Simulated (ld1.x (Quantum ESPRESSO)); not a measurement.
# Pseudopotential generation for At: TM, LDA (PW92), part 2 of 2

Aim: build the potential from the settings below, then test how well it stands in for the atom: other configurations, scattering, ghost states and the plane-wave cutoff that it needs.

ld1.x (Quantum ESPRESSO) 7.5; LDA (PW92), scalar-relativistic. The steps go on from the part before.

## 3. Transferability test

Contents of At.test.in:

```
 &input
   title='At', zed=85., rel=1, dft='PW', iswitch=2,
   config='[Xe] 4f14 5d10 6s2 6p3 6d-2'
 /
 &test
   file_pseudo='At.UPF', nconf=10,
   configts(1)='6s2 6p3',
   configts(2)='6s2 6p5',
   configts(3)='6s2 6p4',
   configts(4)='6s2 6p2',
   configts(5)='6s2 6p1',
   configts(6)='6s1 6p6',
   configts(7)='6s2 6p4.5',
   configts(8)='6s2 6p5.3',
   configts(9)='6s2 6p3', lsdts(9)=1,
   configts(10)='6s2 6p5', lsdts(10)=1
 /
```

The run is started by

```sh
ld1.x < At.test.in > At.test.out
```

At.test.out, the pseudopotential blocks, each with the warnings that came before it:

```text
     ---------------------- Testing the pseudopotential ----------------------

     At
     scalar relativistic calculation

     atomic number is 85.00   valence charge is  7.00
     dft =PW   lsd =0 sic =0 latt =0  beta=0.20 tr2=1.0E-14
     mesh =1285 r(mesh) = 100.21809 xmin = -7.00 dx = 0.01250

     n l     nl             e AE (Ry)        e PS (Ry)    De AE-PS (Ry)
     1 0     6S   1( 2.00)       -2.76352       -2.76353        0.00001
     2 1     6P   1( 3.00)       -1.71689       -1.71689        0.00000

     eps = 8.4E-16  iter =  3

     Etot =  -45709.729682 Ry,  -22854.864841 Ha, -621912.554794 eV
     Etotps =   -30.849807 Ry,     -15.424904 Ha,    -419.733007 eV

     Ekin =       4.936233 Ry,       2.468116 Ha,      67.160871 eV
     Encl =     -37.294436 Ry,     -18.647218 Ha,    -507.416646 eV
     Ehrt =      10.353415 Ry,       5.176708 Ha,     140.865388 eV
     Ecxc =     -14.681766 Ry,      -7.340883 Ha,    -199.755609 eV
     (Ecc =     -10.344458 Ry,      -5.172229 Ha,    -140.743517 eV)
     Epseu=       5.836747 Ry,       2.918373 Ha,      79.412988 eV

     ---------------------- End of pseudopotential test ----------------------

     ---------------------- Testing the pseudopotential ----------------------

     At
     scalar relativistic calculation

     atomic number is 85.00   valence charge is  7.00
     dft =PW   lsd =0 sic =0 latt =0  beta=0.20 tr2=1.0E-14
     mesh =1285 r(mesh) = 100.21809 xmin = -7.00 dx = 0.01250

     n l     nl             e AE (Ry)        e PS (Ry)    De AE-PS (Ry)
     1 0     6S   1( 2.00)       -1.44515       -1.43965       -0.00550  !
     2 1     6P   1( 5.00)       -0.50336       -0.50131       -0.00205

     eps = 4.3E-15  iter =  9

     Etot =  -45711.908467 Ry,  -22855.954233 Ha, -621942.198666 eV
     Etotps =   -33.026607 Ry,     -16.513303 Ha,    -449.349874 eV
     dEtot_ae =      -2.178784 Ry
     dEtot_ps =      -2.176800 Ry,   Delta E=      -0.001985 Ry

     Ekin =       5.830583 Ry,       2.915292 Ha,      79.329126 eV
     Encl =     -47.503445 Ry,     -23.751722 Ha,    -646.317291 eV
     Ehrt =      18.127528 Ry,       9.063764 Ha,     246.637580 eV
     Ecxc =     -15.913500 Ry,      -7.956750 Ha,    -216.514200 eV
     (Ecc =     -10.344458 Ry,      -5.172229 Ha,    -140.743517 eV)
     Epseu=       6.432227 Ry,       3.216114 Ha,      87.514910 eV

     ---------------------- End of pseudopotential test ----------------------

     ---------------------- Testing the pseudopotential ----------------------

     At
     scalar relativistic calculation

     atomic number is 85.00   valence charge is  7.00
     dft =PW   lsd =0 sic =0 latt =0  beta=0.20 tr2=1.0E-14
     mesh =1285 r(mesh) = 100.21809 xmin = -7.00 dx = 0.01250

     n l     nl             e AE (Ry)        e PS (Ry)    De AE-PS (Ry)
     1 0     6S   1( 2.00)       -2.07148       -2.06761       -0.00387
     2 1     6P   1( 4.00)       -1.07993       -1.07813       -0.00180

     eps = 4.9E-15  iter = 11

     Etot =  -45711.123006 Ry,  -22855.561503 Ha, -621931.511925 eV
     Etotps =   -32.242801 Ry,     -16.121401 Ha,    -438.685658 eV
     dEtot_ae =      -1.393323 Ry
     dEtot_ps =      -1.392994 Ry,   Delta E=      -0.000329 Ry

     Ekin =       5.481732 Ry,       2.740866 Ha,      74.582766 eV
     Encl =     -42.722107 Ry,     -21.361053 Ha,    -581.263871 eV
     Ehrt =      14.132771 Ry,       7.066386 Ha,     192.286145 eV
     Ecxc =     -15.339033 Ry,      -7.669516 Ha,    -208.698172 eV
     (Ecc =     -10.344458 Ry,      -5.172229 Ha,    -140.743517 eV)
     Epseu=       6.203835 Ry,       3.101917 Ha,      84.407473 eV

     ---------------------- End of pseudopotential test ----------------------

     ---------------------- Testing the pseudopotential ----------------------

     At
     scalar relativistic calculation

     atomic number is 85.00   valence charge is  7.00
     dft =PW   lsd =0 sic =0 latt =0  beta=0.20 tr2=1.0E-14
     mesh =1285 r(mesh) = 100.21809 xmin = -7.00 dx = 0.01250

     n l     nl             e AE (Ry)        e PS (Ry)    De AE-PS (Ry)
     1 0     6S   1( 2.00)       -3.50637       -3.51255        0.00619  !
     2 1     6P   1( 2.00)       -2.40093       -2.40439        0.00347

     eps = 7.5E-15  iter =  8

     Etot =  -45707.675329 Ry,  -22853.837665 Ha, -621884.603897 eV
     Etotps =   -28.792807 Ry,     -14.396403 Ha,    -391.746090 eV
     dEtot_ae =       2.054353 Ry
     dEtot_ps =       2.057000 Ry,   Delta E=      -0.002647 Ry

     Ekin =       4.195362 Ry,       2.097681 Ha,      57.080807 eV
     Encl =     -31.341419 Ry,     -15.670710 Ha,    -426.421733 eV
     Ehrt =       6.986662 Ry,       3.493331 Ha,      95.058376 eV
     Ecxc =     -13.966189 Ry,      -6.983095 Ha,    -190.019687 eV
     (Ecc =     -10.344458 Ry,      -5.172229 Ha,    -140.743517 eV)
     Epseu=       5.332778 Ry,       2.666389 Ha,      72.556147 eV

     ---------------------- End of pseudopotential test ----------------------

     BEWARE! Errors in PS-KS equations
     Warning: n=1, l=0 expected 0 nodes, found 2
     Warning: n=2, l=1 expected 0 nodes, found 1
     ---------------------- Testing the pseudopotential ----------------------

     At
     scalar relativistic calculation

     atomic number is 85.00   valence charge is  7.00
     dft =PW   lsd =0 sic =0 latt =0  beta=0.20 tr2=1.0E-14
     mesh =1285 r(mesh) = 100.21809 xmin = -7.00 dx = 0.01250

     n l     nl             e AE (Ry)        e PS (Ry)    De AE-PS (Ry)
     1 0     6S   1( 2.00)       -4.29033       -5.13362        0.84329  !
     2 1     6P   1( 1.00)       -3.12256       -3.12238       -0.00018

     eps = 3.8E-15  iter = 65

     Etot =  -45704.917775 Ry,  -22852.458888 Ha, -621847.085460 eV
     Etotps =   -25.642279 Ry,     -12.821139 Ha,    -348.880978 eV
     dEtot_ae =       4.811907 Ry
     dEtot_ps =       5.207528 Ry,   Delta E=      -0.395621 Ry

     Ekin =      -1.027026 Ry,      -0.513513 Ha,     -13.973402 eV
     Encl =     -18.122350 Ry,      -9.061175 Ha,    -246.567136 eV
     Ehrt =       2.019544 Ry,       1.009772 Ha,      27.477295 eV
     Ecxc =     -12.432091 Ry,      -6.216046 Ha,    -169.147219 eV
     (Ecc =     -10.344458 Ry,      -5.172229 Ha,    -140.743517 eV)
     Epseu=       3.919645 Ry,       1.959822 Ha,      53.329485 eV

     ---------------------- End of pseudopotential test ----------------------

     ---------------------- Testing the pseudopotential ----------------------

     At
     scalar relativistic calculation

     atomic number is 85.00   valence charge is  7.00
     dft =PW   lsd =0 sic =0 latt =0  beta=0.20 tr2=1.0E-14
     mesh =1285 r(mesh) = 100.21809 xmin = -7.00 dx = 0.01250

     n l     nl             e AE (Ry)        e PS (Ry)    De AE-PS (Ry)
     1 0     6S   1( 1.00)       -1.51539       -1.51470       -0.00069
     2 1     6P   1( 6.00)       -0.54812       -0.54718       -0.00093

     eps = 3.1E-15  iter = 18

     Etot =  -45710.953953 Ry,  -22855.476976 Ha, -621929.211841 eV
     Etotps =   -32.073605 Ry,     -16.036803 Ha,    -436.383630 eV
     dEtot_ae =      -1.224270 Ry
     dEtot_ps =      -1.223798 Ry,   Delta E=      -0.000472 Ry

     Ekin =       6.116773 Ry,       3.058386 Ha,      83.222935 eV
     Encl =     -46.078564 Ry,     -23.039282 Ha,    -626.930795 eV
     Ehrt =      17.775467 Ry,       8.887734 Ha,     241.847555 eV
     Ecxc =     -15.733414 Ry,      -7.866707 Ha,    -214.064000 eV
     (Ecc =     -10.344458 Ry,      -5.172229 Ha,    -140.743517 eV)
     Epseu=       5.846132 Ry,       2.923066 Ha,      79.540676 eV

     ---------------------- End of pseudopotential test ----------------------

     ---------------------- Testing the pseudopotential ----------------------

     At
     scalar relativistic calculation

     atomic number is 85.00   valence charge is  7.00
     dft =PW   lsd =0 sic =0 latt =0  beta=0.20 tr2=1.0E-14
     mesh =1285 r(mesh) = 100.21809 xmin = -7.00 dx = 0.01250

     n l     nl             e AE (Ry)        e PS (Ry)    De AE-PS (Ry)
     1 0     6S   1( 2.00)       -1.74879       -1.74383       -0.00496
     2 1     6P   1( 4.50)       -0.78296       -0.78086       -0.00211

     eps = 2.9E-16  iter =  8

     Etot =  -45711.587828 Ry,  -22855.793914 Ha, -621937.836149 eV
     Etotps =   -32.706865 Ry,     -16.353432 Ha,    -444.999567 eV
     dEtot_ae =      -1.858145 Ry
     dEtot_ps =      -1.857058 Ry,   Delta E=      -0.001087 Ry

     Ekin =       5.681105 Ry,       2.840553 Ha,      77.295374 eV
     Encl =     -45.204050 Ry,     -22.602025 Ha,    -615.032439 eV
     Ehrt =      16.119251 Ry,       8.059625 Ha,     219.313579 eV
     Ecxc =     -15.638572 Ry,      -7.819286 Ha,    -212.773607 eV
     (Ecc =     -10.344458 Ry,      -5.172229 Ha,    -140.743517 eV)
     Epseu=       6.335401 Ry,       3.167701 Ha,      86.197526 eV

     ---------------------- End of pseudopotential test ----------------------

     ---------------------- Testing the pseudopotential ----------------------

     At
     scalar relativistic calculation

     atomic number is 85.00   valence charge is  7.00
     dft =PW   lsd =0 sic =0 latt =0  beta=0.20 tr2=1.0E-14
     mesh =1285 r(mesh) = 100.21809 xmin = -7.00 dx = 0.01250

     n l     nl             e AE (Ry)        e PS (Ry)    De AE-PS (Ry)
     1 0     6S   1( 2.00)       -1.27378       -1.26821       -0.00557  !
     2 1     6P   1( 5.30)       -0.34536       -0.34351       -0.00185

     eps = 2.8E-15  iter = 12

     Etot =  -45712.035511 Ry,  -22856.017756 Ha, -621943.927195 eV
     Etotps =   -33.153126 Ry,     -16.576563 Ha,    -451.071256 eV
     dEtot_ae =      -2.305829 Ry
     dEtot_ps =      -2.303319 Ry,   Delta E=      -0.002510 Ry

     Ekin =       5.895795 Ry,       2.947898 Ha,      80.216384 eV
     Encl =     -48.782578 Ry,     -24.391289 Ha,    -663.720781 eV
     Ehrt =      19.324232 Ry,       9.662116 Ha,     262.919566 eV
     Ecxc =     -16.064370 Ry,      -8.032185 Ha,    -218.566888 eV
     (Ecc =     -10.344458 Ry,      -5.172229 Ha,    -140.743517 eV)
     Epseu=       6.473795 Ry,       3.236897 Ha,      88.080464 eV

     ---------------------- End of pseudopotential test ----------------------

     ---------------------- Testing the pseudopotential ----------------------

     At
     scalar relativistic calculation

     atomic number is 85.00   valence charge is  7.00
     dft =PW   lsd =1 sic =0 latt =0  beta=0.20 tr2=1.0E-14
     mesh =1285 r(mesh) = 100.21809 xmin = -7.00 dx = 0.01250

     n l     nl             e AE (Ry)        e PS (Ry)    De AE-PS (Ry)
     1 0     6S   1( 1.00)       -2.81357       -2.81489        0.00131
     2 1     6P   1( 3.00)       -1.77270       -1.77299        0.00029
     1 0     6S   2( 1.00)       -2.68532       -2.68334       -0.00197
     2 1     6P   2( 0.00)       -1.62852       -1.62791       -0.00060

     eps = 5.0E-16  iter =  9

     Etot =  -45709.835517 Ry,  -22854.917759 Ha, -621913.994753 eV
     Etotps =   -30.956429 Ry,     -15.478214 Ha,    -421.183673 eV
     dEtot_ae =      -0.105835 Ry
     dEtot_ps =      -0.106622 Ry,   Delta E=       0.000787 Ry

     Ekin =       4.962159 Ry,       2.481080 Ha,      67.513613 eV
     Encl =     -37.380425 Ry,     -18.690213 Ha,    -508.586596 eV
     Ehrt =      10.381195 Ry,       5.190598 Ha,     141.243359 eV
     Ecxc =     -14.801386 Ry,      -7.400693 Ha,    -201.383112 eV
     (Ecc =     -10.344458 Ry,      -5.172229 Ha,    -140.743517 eV)
     Epseu=       5.882028 Ry,       2.941014 Ha,      80.029063 eV

     ---------------------- End of pseudopotential test ----------------------

     ---------------------- Testing the pseudopotential ----------------------

     At
     scalar relativistic calculation

     atomic number is 85.00   valence charge is  7.00
     dft =PW   lsd =1 sic =0 latt =0  beta=0.20 tr2=1.0E-14
     mesh =1285 r(mesh) = 100.21809 xmin = -7.00 dx = 0.01250

     n l     nl             e AE (Ry)        e PS (Ry)    De AE-PS (Ry)
     1 0     6S   1( 1.00)       -1.46023       -1.45512       -0.00511  !
     2 1     6P   1( 3.00)       -0.51948       -0.51746       -0.00201
     1 0     6S   2( 1.00)       -1.42746       -1.42146       -0.00600  !
     2 1     6P   2( 2.00)       -0.48475       -0.48262       -0.00213

     eps = 2.8E-15  iter = 10

     Etot =  -45711.917131 Ry,  -22855.958566 Ha, -621942.316552 eV
     Etotps =   -33.035306 Ry,     -16.517653 Ha,    -449.468241 eV
     dEtot_ae =      -2.187449 Ry
     dEtot_ps =      -2.185499 Ry,   Delta E=      -0.001950 Ry

     Ekin =       5.833751 Ry,       2.916875 Ha,      79.372219 eV
     Encl =     -47.514215 Ry,     -23.757107 Ha,    -646.463823 eV
     Ehrt =      18.132668 Ry,       9.066334 Ha,     246.707522 eV
     Ecxc =     -15.923921 Ry,      -7.961961 Ha,    -216.655987 eV
     (Ecc =     -10.344458 Ry,      -5.172229 Ha,    -140.743517 eV)
     Epseu=       6.436411 Ry,       3.218205 Ha,      87.571827 eV

     ---------------------- End of pseudopotential test ----------------------
```

1 test gave no usable energy difference (6s2 6p1).

Excitation and ionisation energies from 6s2 6p3, with the error of the potential. Spin-polarised rows fill open shells by Hund's rule and count from the unpolarised reference. The frozen-core shift comes from a second all-electron run, not shown, with the core orbitals held at their reference shape; it is that run's ΔE less the relaxed one.

```csv
valence configuration,charge,ΔE all-electron (eV),error AE − PS (meV),frozen-core shift (meV)
6s2 6p5,0,-29.644,-27,+29
6s2 6p4,+1,-18.957,-4.5,+7.5
6s2 6p2,+3,27.951,-36,+44
6s1 6p6,0,-16.657,-6.4,-3.4
6s2 6p4.5,+0.5,-25.281,-15,+18
6s2 6p5.3,-0.3,-31.372,-34,+35
6s2 6p3 (spin-polarised),+2,-1.440,+11,+17
6s2 6p5 (spin-polarised),0,-29.762,-27,+30
```

## 4. Scattering by logarithmic derivatives

Taken from the files of the generation run. The phase is arctan(r·u′/u) with u = r·R, unwrapped, with energies in Ry. A pole is an energy at which the radial function vanishes at the test radius. The pseudo phase is shifted by a multiple of π to meet the all-electron one at the reference energy. Levels narrower than the energy grid can be missing from the poles. The last column is the largest difference on the grid between −1 and +1 Ry.

```tsv
channel	radius (bohr)	reference (Ry)	poles AE	poles PS	window around the reference with phases within 0.05 rad (Ry)	largest difference near zero (rad)
s	2.40	-2.76	-1.50	-1.52	below 1.1	0.041
p	2.40	-1.72	0.61	-3.91, 0.61	-3.7 to 3.7	0.001
d	2.40	0.50	-4.21, 3.85	0.78	0.2 to 0.7	2.985
```

Phases (rad) along the scan:

```tsv
E (Ry)	d AE	d PS	s AE	s PS
-5.00	1.287	-1.791	1.240	1.239
-4.48	0.738	-1.808	1.160	1.158
-3.96	-1.706	-1.828	0.985	0.982
-3.44	-1.782	-1.854	0.409	0.405
-2.92	-1.827	-1.888	-0.888	-0.888
-2.40	-1.874	-1.934	-1.351	-1.352
-1.88	-1.936	-2.002	-1.508	-1.509
-1.36	-2.030	-2.110	-1.589	-1.592
-0.84	-2.200	-2.304	-1.645	-1.650
-0.32	-2.568	-2.695	-1.691	-1.700
0.20	-3.348	-3.396	-1.737	-1.752
0.72	-4.040	-4.149	-1.788	-1.817
1.24	-4.347	-7.380	-1.854	-1.914
1.76	-4.494	-7.552	-1.953	-2.098
2.28	-4.579	-7.648	-2.128	-2.583
2.80	-4.636	-7.711	-2.511	-3.666
3.32	-4.678	-7.755	-3.318	-4.252
3.84	-4.712	-7.789	-3.999	-4.462
4.36	-4.741	-7.816	-4.293	-4.566
4.88	-4.769	-7.838	-4.435	-4.630
```

## 5. Cutoff and ghost test in a Bessel basis

This step uses the generator's waves and projectors in a separate script. Basis: spherical Bessel functions vanishing at 20 bohr, q² up to the cutoff; potential fixed at the reference.

All-electron valence levels (Ry): 6s -2.7635, 6p -1.7169. The lowest levels of each channel (Ry) by cutoff; the last column sums, over occupied levels, occupation times the distance from the level at 400 Ry. A positive value at high cutoff is not a bound level.

```tsv
cutoff (Ry)	s #1	s #2	p #1	p #2	d #1	f #1	Σ f·Δε (mRy)
8	-2.8607	-2.1442	-1.7002	-0.5785	-2.4945	-0.3550	244.6
12	-4.8745	-2.7392	-1.7096	-0.5786	-3.8941	-0.3664	70.5
15	-6.3744	-2.7407	-1.7146	-0.5807	-4.5328	-0.3740	52.6
21	-9.4667	-2.7473	-1.7188	-1.0855	-5.5205	-0.3828	38.1
30	-11.1140	-2.7589	-2.9246	-1.7164	-5.7729	-0.3918	10.8
35	-11.5637	-2.7620	-3.4128	-1.7168	-5.7856	-0.3944	3.4
45	-11.8478	-2.7627	-3.7817	-1.7169	-5.8047	-0.3965	1.8
55	-11.9076	-2.7630	-3.8784	-1.7169	-5.9247	-0.3970	1.0
60	-11.9140	-2.7633	-3.8994	-1.7169	-6.0187	-0.3971	0.6
80	-11.9208	-2.7635	-3.9245	-1.7169	-6.7415	-0.3973	0.2
400	-11.9225	-2.7635	-3.9267	-1.7169	-15.7910	-0.3973	0.0
```

The sum stays within 10 mRy from 35 Ry and within 1 mRy from 60 Ry. The sum leaves out empty levels, which can need more. Ghost test: ghost states, bound below the all-electron valence or empty levels of the same l: d at -214.8 eV, s at -162.2 eV, p at -53.4 eV.

## 6. Summary of results

What follows sums up all 2 parts.

| quantity | value |
| --- | --- |
| cutoffs for 10 and 1 mRy, occupied levels | 35 Ry and 60 Ry |
| bound ghosts | d at -214.85 eV, s at -162.21 eV, p at -53.43 eV |
| largest test error (AE − PS), unpolarised tests | -36 meV, for 6s2 6p2 (1 test unsolved) |
| largest phase difference near zero energy, channels read | 2.985 rad |

What this shows: A bound ghost (d, s, p) makes it unfit for use: electrons can fall into a state that the atom doesn't have. The worst unpolarised test, 6s2 6p2, is off by 36 meV on 28.0 eV; by total energies transferability rates as fair where solved. Freezing the core accounts for most of it. Of the tests 1 gave no usable energy difference, which is a warning in itself. It counts as soft on the atom at that tolerance, with 35 Ry needed at the looser tolerance. The slowest occupied level is 6s: taken alone it needs 40 Ry to come within 1 mRy, against 30 Ry for 6p. Of the channels read, d scatters worst near zero energy, by up to 2.99 rad. A step near π is an extra or missing state, not a misfit of shape. The pseudo curves have poles with no partner nearby in the atom's: p at -3.91 Ry, d at 0.78 Ry. At positive energy that is a spurious or a displaced resonance.

The run behind this needed 3.1 s on one thread of Arm Neoverse V1. The machine was shared with other jobs, which can slow a run.
